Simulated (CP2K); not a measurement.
# CH3FGeO (SMILES C[O][Ge][F]): B3LYP/6-31G(d) (spherical functions)

What is the vertical ionisation energy of CH3FGeO at B3LYP/6-31G* (spherical functions)? 

The results are computed with CP2K 2026.2.

4 further runs of the same task are left out: 4 set aside as unsound or not needed. Runs told in other sessions of the task aren't counted.

## Step 1: The structure to begin with

The species is CH3FGeO (7 atoms), meant as a singlet with charge 0. As SMILES, `C[O][Ge][F]`. Geometry: relaxed at PBE0-D4/def2-TZVP. This is one conformer, not always the lowest.

Bond lengths: C1–O2 1.413 Å, O2–Ge3 1.764 Å, Ge3–F4 1.768 Å, C1–H5 1.092 Å, C1–H6 1.093 Å, C1–H7 1.093 Å. Angles: C1–O2–Ge3 128.6°, O2–Ge3–F4 99.1°, O2–C1–H5 112.1°, O2–C1–H6 109.1°, O2–C1–H7 109.0°, H5–C1–H6 109.1°, H5–C1–H7 109.1°, H6–C1–H7 108.4°.

## Step 2: The energy at B3LYP/6-31G(d) (spherical functions)

Input file qs.inp:

```
&GLOBAL
   PROJECT qs
   RUN_TYPE ENERGY
   PRINT_LEVEL MEDIUM
&END

&FORCE_EVAL
   METHOD Quickstep
   &DFT
      BASIS_SET_FILE_NAME ./6_31gs.basis
      POTENTIAL_FILE_NAME POTENTIAL
      CHARGE 0
      MULTIPLICITY 1
      &QS
         METHOD GAPW
         EPS_DEFAULT 1.0E-10
      &END
      &MGRID
         CUTOFF 280
         REL_CUTOFF 50
         NGRIDS 4
      &END
      &POISSON
         PERIODIC NONE
         POISSON_SOLVER MULTIPOLE
      &END
      &SCF
         SCF_GUESS ATOMIC
         EPS_SCF 1.0E-07
         MAX_SCF 100
         ADDED_MOS 10
         &DIAGONALIZATION
            ALGORITHM STANDARD
         &END
         &MIXING
            METHOD DIRECT_P_MIXING
            ALPHA 0.4
         &END
      &END
      &XC
         &XC_FUNCTIONAL
            &HYB_GGA_XC_B3LYP
            &END
         &END
         &HF
            FRACTION 0.2
            &SCREENING
               EPS_SCHWARZ 1.0E-10
               SCREEN_ON_INITIAL_P F
            &END
            &INTERACTION_POTENTIAL
               POTENTIAL_TYPE COULOMB
            &END
            &MEMORY
               MAX_MEMORY 1050
            &END
         &END
      &END
      &PRINT
         &MOMENTS
            PERIODIC F
            REFERENCE COM
            MAX_MOMENT 1
         &END
         &MO ON
            ENERGIES T
            OCCUPATION_NUMBERS T
            NDIGITS 6
            &EACH
               QS_SCF 0
            &END
            ADD_LAST NUMERIC
         &END
         &LOWDIN ON
         &END
         &HIRSHFELD OFF
         &END
      &END
   &END
   &SUBSYS
      &CELL
         ABC [angstrom] 9.9 10.2 9.6
         PERIODIC NONE
      &END
      &COORD
         SCALED T
         C    0.45188889   0.58884804   0.55112500
         O    0.54453535   0.60185784   0.44000000
         Ge   0.64850505   0.48078922   0.36432292
         F    0.60059596   0.34550490   0.46830208
         H    0.44747475   0.48848529   0.59059375
         H    0.48186869   0.65449510   0.63567708
         H    0.35149495   0.61796569   0.51516667
      &END
      &KIND C
         BASIS_SET 6-31Gs
         POTENTIAL ALL
         LEBEDEV_GRID 194
         RADIAL_GRID 100
      &END
      &KIND O
         BASIS_SET 6-31Gs
         POTENTIAL ALL
         LEBEDEV_GRID 194
         RADIAL_GRID 100
      &END
      &KIND Ge
         BASIS_SET 6-31Gs
         POTENTIAL ALL
         LEBEDEV_GRID 194
         RADIAL_GRID 100
      &END
      &KIND F
         BASIS_SET 6-31Gs
         POTENTIAL ALL
         LEBEDEV_GRID 194
         RADIAL_GRID 100
      &END
      &KIND H
         BASIS_SET 6-31Gs
         POTENTIAL ALL
         LEBEDEV_GRID 194
         RADIAL_GRID 100
      &END
   &END
&END
```

Command:

```console
$ OMP_NUM_THREADS=1 cp2k.psmp -i qs.inp > qs.out 2>&1
```

Output:

```text
CP2K| version string:                                       CP2K version 2026.2
[...]
 GLOBAL| Method name                                                        CP2K
[...]
 GLOBAL| Run type                                                         ENERGY
[...]
 DFT| Spin restricted Kohn-Sham (RKS) calculation                            RKS
 DFT| Multiplicity                                                             1
[...]
 DFT| Charge                                                                   0
[...]
 FUNCTIONAL| HYB_GGA_XC_B3LYP:
[...]
 QS| Method:                                                                GAPW
[...]
 QS| Density cutoff [a.u.]:                                                140.0
[...]
 QS| Relative density cutoff [a.u.]:                                        25.0
[...]
                             - Atoms:                                          7
[...]
                             - Spherical basis functions:                     80
[...]
 Number of electrons:                                                         58
[...]
     1 P_Mix/Diag. 0.40E+00    7.1     0.47492902     -2292.0626081090 -2.29E+03
[...]
    18 DIIS/Diag.  0.16E-06    1.5     0.00000004     -2291.7887988300 -3.64E-12
  *** SCF run converged in    18 steps ***
[...]
  Overlap energy of the core charge distribution:               0.00000482257299
  Self energy of the core charge distribution:               -745.75298725360608
  Core Hamiltonian energy:                                  -1720.47640232514459
  Hartree energy:                                             176.51229696452162
  Exchange-correlation energy:                                -19.56654032314291
  Hartree-Fock Exchange energy:                               -20.38985659008666
[...]
                     Mulliken Population Analysis
 #  Atom  Element  Kind  Atomic population                           Net charge
       1     C        1          6.199481                             -0.199481
       2     O        2          8.508496                             -0.508496
       3     Ge       3         31.350583                              0.649417
       4     F        4          9.413950                             -0.413950
       5     H        5          0.836038                              0.163962
       6     H        5          0.845673                              0.154327
       7     H        5          0.845778                              0.154222
 # Total charge                             58.000000                  0.000000
[...]
  Dipole moment [Debye]
    X= -0.2724720E+00 Y=  0.6717721E+00 Z=  0.6687894E-01  Total=      0.7280051
 ENERGY| Total FORCE_EVAL ( QS ) energy [hartree]          -2291.788798830041287
[...]
```

It took 38 s on 1 thread of Intel Xeon 6975P-C (Granite Rapids), shared host; peak memory 0.63 GiB.

## Step 3: The doublet cation

Input file qs.inp:

```
&GLOBAL
   PROJECT_NAME qs
   RUN_TYPE ENERGY
   PRINT_LEVEL MEDIUM
&END GLOBAL

&FORCE_EVAL
   METHOD QS
   &DFT
      BASIS_SET_FILE_NAME ./6_31gs.basis
      POTENTIAL_FILE_NAME POTENTIAL
      CHARGE 1
      MULTIPLICITY 2
      LSD T
      &QS
         METHOD GAPW
         EPS_DEFAULT 1.0E-10
      &END QS
      &MGRID
         CUTOFF 280
         REL_CUTOFF 50
         NGRIDS 4
      &END MGRID
      &POISSON
         PERIODIC NONE
         POISSON_SOLVER MULTIPOLE
      &END POISSON
      &SCF
         SCF_GUESS ATOMIC
         EPS_SCF 1.0E-06
         MAX_SCF 60
         ADDED_MOS 3
         &DIAGONALIZATION
            ALGORITHM STANDARD
         &END DIAGONALIZATION
         &MIXING
            METHOD DIRECT_P_MIXING
            ALPHA 0.4
         &END MIXING
      &END SCF
      &XC
         &XC_FUNCTIONAL
            &HYB_GGA_XC_B3LYP
            &END HYB_GGA_XC_B3LYP
         &END XC_FUNCTIONAL
         &HF
            FRACTION 0.2
            &SCREENING
               EPS_SCHWARZ 1.0E-10
            &END SCREENING
            &MEMORY
               MAX_MEMORY 1050
            &END MEMORY
         &END HF
      &END XC
      &PRINT
         &MOMENTS
            PERIODIC F
            REFERENCE COM
            MAX_MOMENT 1
         &END MOMENTS
         &MO ON
            ENERGIES T
            OCCUPATION_NUMBERS T
            NDIGITS 6
            &EACH
               QS_SCF 0
            &END EACH
            ADD_LAST NUMERIC
         &END MO
         &LOWDIN ON
         &END LOWDIN
         &HIRSHFELD OFF
         &END HIRSHFELD
         &MO_MOLDEN ON
            NDIGITS 8
         &END MO_MOLDEN
      &END PRINT
   &END DFT
   &SUBSYS
      &CELL
         ABC 9.9 10.2 9.6
         PERIODIC NONE
      &END CELL
      &COORD
         C     -0.504800     0.491500     0.394900
         O      0.412400     0.624200    -0.671900
         Ge     1.441700    -0.610700    -1.398400
         F      0.967400    -1.990600    -0.400200
         H     -0.548500    -0.532200     0.773800
         H     -0.208000     1.161100     1.206600
         H     -1.498700     0.788500     0.049700
      &END COORD
      &TOPOLOGY
         &CENTER_COORDINATES
         &END CENTER_COORDINATES
      &END TOPOLOGY
      &KIND C
         BASIS_SET 6-31Gs
         POTENTIAL ALL
         LEBEDEV_GRID 194
         RADIAL_GRID 100
      &END KIND
      &KIND O
         BASIS_SET 6-31Gs
         POTENTIAL ALL
         LEBEDEV_GRID 194
         RADIAL_GRID 100
      &END KIND
      &KIND Ge
         BASIS_SET 6-31Gs
         POTENTIAL ALL
         LEBEDEV_GRID 194
         RADIAL_GRID 100
      &END KIND
      &KIND F
         BASIS_SET 6-31Gs
         POTENTIAL ALL
         LEBEDEV_GRID 194
         RADIAL_GRID 100
      &END KIND
      &KIND H
         BASIS_SET 6-31Gs
         POTENTIAL ALL
         LEBEDEV_GRID 194
         RADIAL_GRID 100
      &END KIND
   &END SUBSYS
&END FORCE_EVAL
```

Command:

```console
$ OMP_NUM_THREADS=1 cp2k.psmp -i qs.inp > qs.out 2>&1
```

Output:

```text
CP2K| version string:                                       CP2K version 2026.2
[...]
 GLOBAL| Method name                                                        CP2K
[...]
 GLOBAL| Run type                                                         ENERGY
[...]
 DFT| Spin unrestricted (spin-polarized) Kohn-Sham calculation               UKS
 DFT| Multiplicity                                                             2
[...]
 DFT| Charge                                                                   1
[...]
 FUNCTIONAL| HYB_GGA_XC_B3LYP:
[...]
 QS| Method:                                                                GAPW
[...]
 QS| Density cutoff [a.u.]:                                                140.0
[...]
 QS| Relative density cutoff [a.u.]:                                        25.0
[...]
                             - Atoms:                                          7
[...]
                             - Spherical basis functions:                     80
[...]
 Number of electrons:                                                         29
[...]
     1 P_Mix/Diag. 0.40E+00    8.5     0.47775870     -2268.6021398027 -2.27E+03
[...]
    50 DIIS/Diag.  0.79E-06    2.7     0.00000082     -2291.4083118783 -1.82E-12
  *** SCF run converged in    50 steps ***
[...]
  Overlap energy of the core charge distribution:               0.00000482257258
  Self energy of the core charge distribution:               -745.75298725360608
  Core Hamiltonian energy:                                  -1720.87272567380501
  Hartree energy:                                             176.98264039226379
  Exchange-correlation energy:                                -19.28743980311962
  Hartree-Fock Exchange energy:                               -20.31769519213977
[...]
  Ideal and single determinant S**2 :                    0.750000       0.756450
[...]
                     Mulliken Population Analysis
 #  Atom  Element  Kind  Atomic population (alpha,beta) Net charge  Spin moment
       1     C        1         3.143846     3.119809    -0.263654     0.024037
       2     O        2         4.373123     3.966377    -0.339500     0.406747
       3     Ge       3        15.631649    15.249282     1.119069     0.382368
       4     F        4         4.690522     4.616831    -0.307352     0.073691
       5     H        5         0.399841     0.330269     0.269890     0.069572
       6     H        5         0.380069     0.359620     0.260311     0.020449
       7     H        5         0.380950     0.357813     0.261236     0.023137
 # Total charge and spin       29.000000    28.000000     1.000000     1.000000
[...]
  Dipole moment [Debye]
    X= -0.9113654E+00 Y=  0.2065675E+01 Z=  0.2912825E+00  Total=      2.2764986
 ENERGY| Total FORCE_EVAL ( QS ) energy [hartree]          -2291.408311878340101
[...]
```

Run time: 2.5 min. Hardware: 1 thread of Intel Xeon 6975P-C (Granite Rapids), shared host; peak memory 0.75 GiB.

## Step 4: Outcome

Level: B3LYP/6-31G* (spherical functions).

| quantity | value |
| --- | --- |
| singlet CH3FGeO: total energy | -2291.78880 Eh |
| singlet CH3FGeO: dipole moment | 0.73 D |
| singlet CH3FGeO: HOMO energy | -7.80 eV |
| singlet CH3FGeO: LUMO energy | -1.96 eV |
| singlet CH3FGeO: HOMO–LUMO gap | 5.84 eV |
| doublet cation: total energy | -2291.40831 Eh |
| doublet cation: HOMO energy (highest over α and β) | -14.89 eV |
| doublet cation: LUMO energy (lowest over α and β) | -12.90 eV |
| doublet cation: ⟨S²⟩ | 0.756 |
| vertical ionisation energy (to the doublet cation) | 10.354 eV |

**Reading.** Removing an electron at fixed nuclei costs 10.35 eV (999 kJ/mol). The negative HOMO energy of the first species, 7.80 eV, lies 2.56 eV below that difference.
